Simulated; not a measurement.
# BClFH4N: reaction (ligand exchange), part 2 of 4

Aim: the minimum-energy path and barrier of the reaction (ligand exchange). The ends are relaxed first, then joined by a nudged elastic band. Meant to form: B1–N5, H8–Cl2; to break: B1–Cl2, H8–N5. The start is a guess near the saddle point, from which both ends are pulled out.

RKS BHLYP-D4/6-31G*. The steps go on from the part before.

## 3. A restrained relaxation towards end B

Springs on the bonds that form and break draw the guess towards this end; the thresholds are loose.

input.yaml reads:

```yaml
crystal:
  periodic: [false, false, false]
  atoms:
    - { symbol: B, position_ang: [0.0, 0.0, 0.0] }
    - { symbol: Cl, position_ang: [0.0, 0.0, 2.21] }
    - { symbol: H, position_ang: [1.0305, 0.0, -0.595] }
    - { symbol: F, position_ang: [-1.1431, 0.0, -0.66] }
    - { symbol: "N", position_ang: [0.0773, -1.7539, 0.5833] }
    - { symbol: H, position_ang: [-0.441, -2.5119, 0.0539] }
    - { symbol: H, position_ang: [0.64, -2.0009, 1.4471] }
    - { symbol: H, position_ang: [0.0556, -1.2621, 1.6502] }
basis:
  gaussian: { orbitals: "6-31G*" }
hamiltonian:
  xc: { name: BHLYP }
  dispersion: d4
relax:
  f_tol: 0.15
  max_steps: 25
  restrain:
    - { distance: [0, 4], at: 1.55, k: 30.0 }
    - { distance: [7, 1], at: 1.37, k: 30.0 }
    - { distance: [0, 1], at: 3.06, k: 30.0 }
    - { distance: [7, 4], at: 2.26, k: 30.0 }
```

The run is started by

```bash
$ dft run input.yaml --threads 2 --pin off --max-ram 3072MiB --backend cpu --events-out ev --progress --plain --runs-dir out
```

The log of the run:

```text
Warning: RAYON_NUM_THREADS=2 ignored (pool sized by the plan → 2); use --threads N
The last accepted step is kept in <dir> (removed where the run ends without a failure and the disk answers)
Engine: dft, x86_64-unknown-linux-gnu
Functional definition: BHLYP
  parameter a = 0.5
  exchange = (1 - a)*b88_x + a*exact_x
  correlation = lyp_c
784 factors; integrals over basis functions are off by at most 5.9e-4 eV
mean field evaluation 1: about -17461.6272 eV, gradient 4.5e1 eV
mean field evaluation 2: about -17460.9742 eV, gradient 4.8e1 eV
mean field evaluation 4: about -17465.4402 eV, gradient 1.3e0 eV
mean field evaluation 8: about -17465.4842 eV, gradient 3.6e-2 eV
mean field evaluation 16: about -17465.4842 eV, gradient 1.7e-5 eV
mean field -17465.48421694 eV, -641.8447064423 hartree, gradient 1.7e-5 eV, S^2 0.000000; 0 other end points of the search recorded, 0 dependent functions left out
the calculation of the forces begins
reference -17465.48434532 eV, -641.8447111600 hartree; 21, 21 occupied and 51, 51 virtual orbitals, 784 factors
relax step   1: F+E_penalty+E_count = -17465.63388961 eV  Δ(F+E_penalty+E_count) = +0.000e0 eV  max|allowed force component| = 5.841e0 eV/Å  E_restraint = 29.84782525 eV  max|allowed force component, restraints' pulls added| = 3.419e1 eV/Å  Δτ_max = 0.0000 Å  (26 SCF iters, accepted)
  distance B 0 - N 4 = 1.8500 Å
  distance H 7 - Cl 1 = 1.3818 Å
  distance B 0 - Cl 1 = 2.2100 Å
  distance H 7 - N 4 = 1.1750 Å
these checks for a lower state are left out or cut short: starts, cluster_reference, orbital_swaps, neighbouring_geometries, increment
784 factors; integrals over basis functions are off by at most 6.8e-4 eV
mean field -17466.95164584 eV, -641.8986334595 hartree, gradient 1.2e-5 eV, S^2 0.000000; 0 other end points of the search recorded, 0 dependent functions left out
the calculation of the forces begins
reference -17466.95177659 eV, -641.8986382645 hartree; 21, 21 occupied and 51, 51 virtual orbitals, 784 factors
relax step   2: F+E_penalty+E_count = -17467.09725250 eV  Δ(F+E_penalty+E_count) = -1.463e0 eV  max|allowed force component| = 6.207e0 eV/Å  E_restraint = 14.61628693 eV  max|allowed force component, restraints' pulls added| = 2.253e1 eV/Å  Δτ_max = 0.1933 Å  (36 SCF iters, accepted)
  distance B 0 - N 4 = 1.7504 Å
  distance H 7 - Cl 1 = 1.3868 Å
  distance B 0 - Cl 1 = 2.5146 Å
  distance H 7 - N 4 = 1.4622 Å
these checks for a lower state are left out or cut short: starts, cluster_reference, orbital_swaps, neighbouring_geometries, increment
784 factors; integrals over basis functions are off by at most 7.1e-4 eV
mean field evaluation 32: about -17468.2215 eV, gradient 8.6e-6 eV
mean field -17468.22147008 eV, -641.9452986395 hartree, gradient 8.6e-6 eV, S^2 0.000000; 0 other end points of the search recorded, 0 dependent functions left out
the calculation of the forces begins
reference -17468.22160356 eV, -641.9453035448 hartree; 21, 21 occupied and 51, 51 virtual orbitals, 784 factors
relax step   3: F+E_penalty+E_count = -17468.36346093 eV  Δ(F+E_penalty+E_count) = -1.266e0 eV  max|allowed force component| = 5.797e0 eV/Å  E_restraint = 4.60089557 eV  max|allowed force component, restraints' pulls added| = 1.350e1 eV/Å  Δτ_max = 0.1948 Å  (38 SCF iters, accepted)
  distance B 0 - N 4 = 1.6224 Å
  distance H 7 - Cl 1 = 1.3356 Å
  distance B 0 - Cl 1 = 2.7814 Å
  distance H 7 - N 4 = 1.7881 Å
these checks for a lower state are left out or cut short: starts, cluster_reference, orbital_swaps, neighbouring_geometries, increment
784 factors; integrals over basis functions are off by at most 7.3e-4 eV
mean field -17469.45507646 eV, -641.9906328380 hartree, gradient 1.7e-5 eV, S^2 0.000000; 0 other end points of the search recorded, 0 dependent functions left out
the calculation of the forces begins
reference -17469.45521220 eV, -641.9906378263 hartree; 21, 21 occupied and 51, 51 virtual orbitals, 784 factors
relax step   4: F+E_penalty+E_count = -17469.59194857 eV  Δ(F+E_penalty+E_count) = -1.228e0 eV  max|allowed force component| = 3.436e0 eV/Å  E_restraint = 0.57339863 eV  max|allowed force component, restraints' pulls added| = 4.526e0 eV/Å  Δτ_max = 0.1948 Å  (30 SCF iters, accepted)
  distance B 0 - N 4 = 1.5172 Å
  distance H 7 - Cl 1 = 1.3018 Å
  distance B 0 - Cl 1 = 2.9992 Å
  distance H 7 - N 4 = 2.0903 Å
these checks for a lower state are left out or cut short: starts, cluster_reference, orbital_swaps, neighbouring_geometries, increment
784 factors; integrals over basis functions are off by at most 7.8e-4 eV
mean field -17470.10795482 eV, -642.0146256752 hartree, gradient 1.5e-5 eV, S^2 0.000000; 0 other end points of the search recorded, 0 dependent functions left out
the calculation of the forces begins
reference -17470.10809236 eV, -642.0146307296 hartree; 21, 21 occupied and 51, 51 virtual orbitals, 784 factors
relax step   5: F+E_penalty+E_count = -17470.24175910 eV  Δ(F+E_penalty+E_count) = -6.498e-1 eV  max|allowed force component| = 2.412e0 eV/Å  E_restraint = 0.09222571 eV  max|allowed force component, restraints' pulls added| = 7.588e-1 eV/Å  Δτ_max = 0.1944 Å  (30 SCF iters, accepted)
  distance B 0 - N 4 = 1.4906 Å
  distance H 7 - Cl 1 = 1.3223 Å
  distance B 0 - Cl 1 = 3.0776 Å
  distance H 7 - N 4 = 2.2545 Å
these checks for a lower state are left out or cut short: starts, cluster_reference, orbital_swaps, neighbouring_geometries, increment
784 factors; integrals over basis functions are off by at most 7.7e-4 eV
mean field -17470.36379304 eV, -642.0240275563 hartree, gradient 2.0e-5 eV, S^2 0.000000; 0 other end points of the search recorded, 0 dependent functions left out
the calculation of the forces begins
reference -17470.36393143 eV, -642.0240326422 hartree; 21, 21 occupied and 51, 51 virtual orbitals, 784 factors
relax step   6: F+E_penalty+E_count = -17470.49735075 eV  Δ(F+E_penalty+E_count) = -2.556e-1 eV  max|allowed force component| = 1.922e0 eV/Å  E_restraint = 0.10079458 eV  max|allowed force component, restraints' pulls added| = 1.262e0 eV/Å  Δτ_max = 0.1948 Å  (28 SCF iters, accepted)
  distance B 0 - N 4 = 1.4820 Å
  distance H 7 - Cl 1 = 1.3258 Å
  distance B 0 - Cl 1 = 3.0718 Å
  distance H 7 - N 4 = 2.2621 Å
these checks for a lower state are left out or cut short: starts, cluster_reference, orbital_swaps, neighbouring_geometries, increment
784 factors; integrals over basis functions are off by at most 7.5e-4 eV
mean field -17470.53942556 eV, -642.0304819324 hartree, gradient 1.5e-5 eV, S^2 0.000000; 0 other end points of the search recorded, 0 dependent functions left out
the calculation of the forces begins
reference -17470.53956461 eV, -642.0304870422 hartree; 21, 21 occupied and 51, 51 virtual orbitals, 784 factors
relax step   7: F+E_penalty+E_count = -17470.67180004 eV  Δ(F+E_penalty+E_count) = -1.744e-1 eV  max|allowed force component| = 2.188e0 eV/Å  E_restraint = 0.12280048 eV  max|allowed force component, restraints' pulls added| = 1.241e0 eV/Å  Δτ_max = 0.1948 Å  (29 SCF iters, accepted)
  distance B 0 - N 4 = 1.4721 Å
  distance H 7 - Cl 1 = 1.3274 Å
  distance B 0 - Cl 1 = 3.0768 Å
  distance H 7 - N 4 = 2.2641 Å
these checks for a lower state are left out or cut short: starts, cluster_reference, orbital_swaps, neighbouring_geometries, increment
784 factors; integrals over basis functions are off by at most 7.5e-4 eV
mean field evaluation 64: about -17470.6307 eV, gradient 1.7e-4 eV
mean field -17470.63067997 eV, -642.0338354700 hartree, gradient 1.2e-5 eV, S^2 0.000000; 0 other end points of the search recorded, 0 dependent functions left out
the calculation of the forces begins
reference -17470.63081977 eV, -642.0338406076 hartree; 21, 21 occupied and 51, 51 virtual orbitals, 784 factors
relax step   8: F+E_penalty+E_count = -17470.76272575 eV  Δ(F+E_penalty+E_count) = -9.093e-2 eV  max|allowed force component| = 2.113e0 eV/Å  E_restraint = 0.13014751 eV  max|allowed force component, restraints' pulls added| = 8.254e-1 eV/Å  Δτ_max = 0.1938 Å  (30 SCF iters, accepted)
  distance B 0 - N 4 = 1.4705 Å
  distance H 7 - Cl 1 = 1.3263 Å
  distance B 0 - Cl 1 = 3.0802 Å
  distance H 7 - N 4 = 2.2662 Å
these checks for a lower state are left out or cut short: starts, cluster_reference, orbital_swaps, neighbouring_geometries, increment
784 factors; integrals over basis functions are off by at most 7.7e-4 eV
mean field -17470.68453296 eV, -642.0358145311 hartree, gradient 2.4e-5 eV, S^2 0.000000; 0 other end points of the search recorded, 0 dependent functions left out
the calculation of the forces begins
reference -17470.68467365 eV, -642.0358197011 hartree; 21, 21 occupied and 51, 51 virtual orbitals, 784 factors
relax step   9: F+E_penalty+E_count = -17470.81610552 eV  Δ(F+E_penalty+E_count) = -5.338e-2 eV  max|allowed force component| = 2.532e0 eV/Å  E_restraint = 0.13339361 eV  max|allowed force component, restraints' pulls added| = 3.256e-1 eV/Å  Δτ_max = 0.2000 Å  (29 SCF iters, accepted)
  distance B 0 - N 4 = 1.4683 Å
  distance H 7 - Cl 1 = 1.3252 Å
  distance B 0 - Cl 1 = 3.0736 Å
  distance H 7 - N 4 = 2.2556 Å
these checks for a lower state are left out or cut short: starts, cluster_reference, orbital_swaps, neighbouring_geometries, increment
784 factors; integrals over basis functions are off by at most 8.0e-4 eV
mean field -17470.69597778 eV, -642.0362351205 hartree, gradient 9.7e-6 eV, S^2 0.000000; 0 other end points of the search recorded, 0 dependent functions left out
the calculation of the forces begins
reference -17470.69611898 eV, -642.0362403094 hartree; 21, 21 occupied and 51, 51 virtual orbitals, 784 factors
relax step  10: F+E_penalty+E_count = -17470.82818183 eV  Δ(F+E_penalty+E_count) = -1.208e-2 eV  max|allowed force component| = 2.228e0 eV/Å  E_restraint = 0.13194351 eV  max|allowed force component, restraints' pulls added| = 1.544e-1 eV/Å  Δτ_max = 0.0879 Å  (29 SCF iters, accepted)
  distance B 0 - N 4 = 1.4697 Å
  distance H 7 - Cl 1 = 1.3238 Å
  distance B 0 - Cl 1 = 3.0733 Å
  distance H 7 - N 4 = 2.2535 Å
these checks for a lower state are left out or cut short: starts, cluster_reference, orbital_swaps, neighbouring_geometries, increment
784 factors; integrals over basis functions are off by at most 7.9e-4 eV
mean field -17470.65276173 eV, -642.0346469598 hartree, gradient 2.0e-5 eV, S^2 0.000000; 0 other end points of the search recorded, 0 dependent functions left out
the calculation of the forces begins
reference -17470.65290324 eV, -642.0346521601 hartree; 21, 21 occupied and 51, 51 virtual orbitals, 784 factors
relax step  11: F+E_penalty+E_count = -17470.78439154 eV  Δ(F+E_penalty+E_count) = +4.379e-2 eV  max|allowed force component| = 2.254e0 eV/Å  E_restraint = 0.09817113 eV  max|allowed force component, restraints' pulls added| = 9.648e-1 eV/Å  Δτ_max = 0.1440 Å  (28 SCF iters, rejected (line search))
  distance B 0 - N 4 = 1.4736 Å
  distance H 7 - Cl 1 = 1.3462 Å
  distance B 0 - Cl 1 = 3.0720 Å
  distance H 7 - N 4 = 2.2622 Å
these checks for a lower state are left out or cut short: starts, cluster_reference, orbital_swaps, neighbouring_geometries, increment
784 factors; integrals over basis functions are off by at most 8.0e-4 eV
mean field -17470.68934425 eV, -642.0359913426 hartree, gradient 7.0e-6 eV, S^2 0.000000; 0 other end points of the search recorded, 0 dependent functions left out
the calculation of the forces begins
reference -17470.68948526 eV, -642.0359965246 hartree; 21, 21 occupied and 51, 51 virtual orbitals, 784 factors
relax step  12: F+E_penalty+E_count = -17470.82117144 eV  Δ(F+E_penalty+E_count) = +7.010e-3 eV  max|allowed force component| = 2.279e0 eV/Å  E_restraint = 0.11959461 eV  max|allowed force component, restraints' pulls added| = 4.051e-2 eV/Å  Δτ_max = 0.0720 Å  (29 SCF iters, accepted)
  distance B 0 - N 4 = 1.4724 Å
  distance H 7 - Cl 1 = 1.3272 Å
  distance B 0 - Cl 1 = 3.0696 Å
  distance H 7 - N 4 = 2.2552 Å
784 factors; integrals over basis functions are off by at most 8.0e-4 eV
mean field evaluation 96: about -17470.6583 eV, gradient 1.6e-1 eV
mean field -17470.68934425 eV, -642.0359913426 hartree, gradient 7.0e-6 eV, S^2 0.000000; 1 other end points of the search recorded, 0 dependent functions left out
the calculation of the forces begins
reference -17470.68948526 eV, -642.0359965246 hartree; 21, 21 occupied and 51, 51 virtual orbitals, 784 factors
Total energy: -17470.82131245 eV, -642.0408410844 hartree
Atom 0 at     0.095838    -0.515786    -0.218020 Å, force     0.152018    -2.279294     0.513067 eV/Å
Atom 1 at    -0.246129     0.453265     2.674495 Å, force     0.058000    -1.100764    -0.136751 eV/Å
Atom 2 at     1.079438     0.134905    -0.307871 Å, force    -0.010915    -0.010226    -0.007097 eV/Å
Atom 3 at    -1.076402    -0.028185    -0.571918 Å, force    -0.030385     0.025646    -0.014303 eV/Å
Atom 4 at     0.145997    -1.898016     0.286824 Å, force    -0.109191     2.249168    -0.662958 eV/Å
Atom 5 at    -0.651269    -2.501548     0.208352 Å, force     0.004579    -0.006357    -0.004943 eV/Å
Atom 6 at     1.017773    -2.379696     0.386219 Å, force     0.008794    -0.002265     0.001518 eV/Å
Atom 7 at    -0.145947    -0.793737     2.231419 Å, force    -0.072900     1.124093     0.311467 eV/Å
Dipole moment:     0.205881    -0.685647    -0.165312 e Å
```

Run time: 57 s. Hardware: 2 threads of AMD EPYC (Zen 3), shared host; peak memory 0.17 GiB.

Relaxation path:

| step | energy from step 1 (eV) | largest force component (eV/Å) |
| --- | --- | --- |
| 1 | 0.0000 | 5.8407 |
| 2 | -1.4634 | 6.2075 |
| 3 | -2.7296 | 5.7966 |
| 4 | -3.9581 | 3.4358 |
| 5 | -4.6079 | 2.4116 |
| 6 | -4.8635 | 1.9216 |
| 7 | -5.0379 | 2.1878 |
| 8 | -5.1288 | 2.1129 |
| 9 | -5.1822 | 2.5321 |
| 10 | -5.1943 | 2.2276 |
| 11x | -5.1505 | 2.2541 |
| 12 | -5.1873 | 2.2793 |

Step 1 is the start. 1 step was tried and not accepted (marked x). Energies and forces in the table leave out the springs, which the log lists apart; the run stops on the force with the springs' pull added.

After: Bond lengths: B1–H3 1.183 Å, B1–F4 1.318 Å, B1–N5 1.472 Å, N5–H6 1.003 Å, N5–H7 1.001 Å, Cl2–H8 1.327 Å. Angles: H3–B1–F4 121.0°, H3–B1–N5 120.9°, F4–B1–N5 118.0°, B1–N5–H6 120.7°, B1–N5–H7 121.0°, H6–N5–H7 114.2°.

Pairs that crossed the distance rule for bonds on the way: moved apart B1–Cl2, N5–H8.

(Continued in part 3 of 4.)
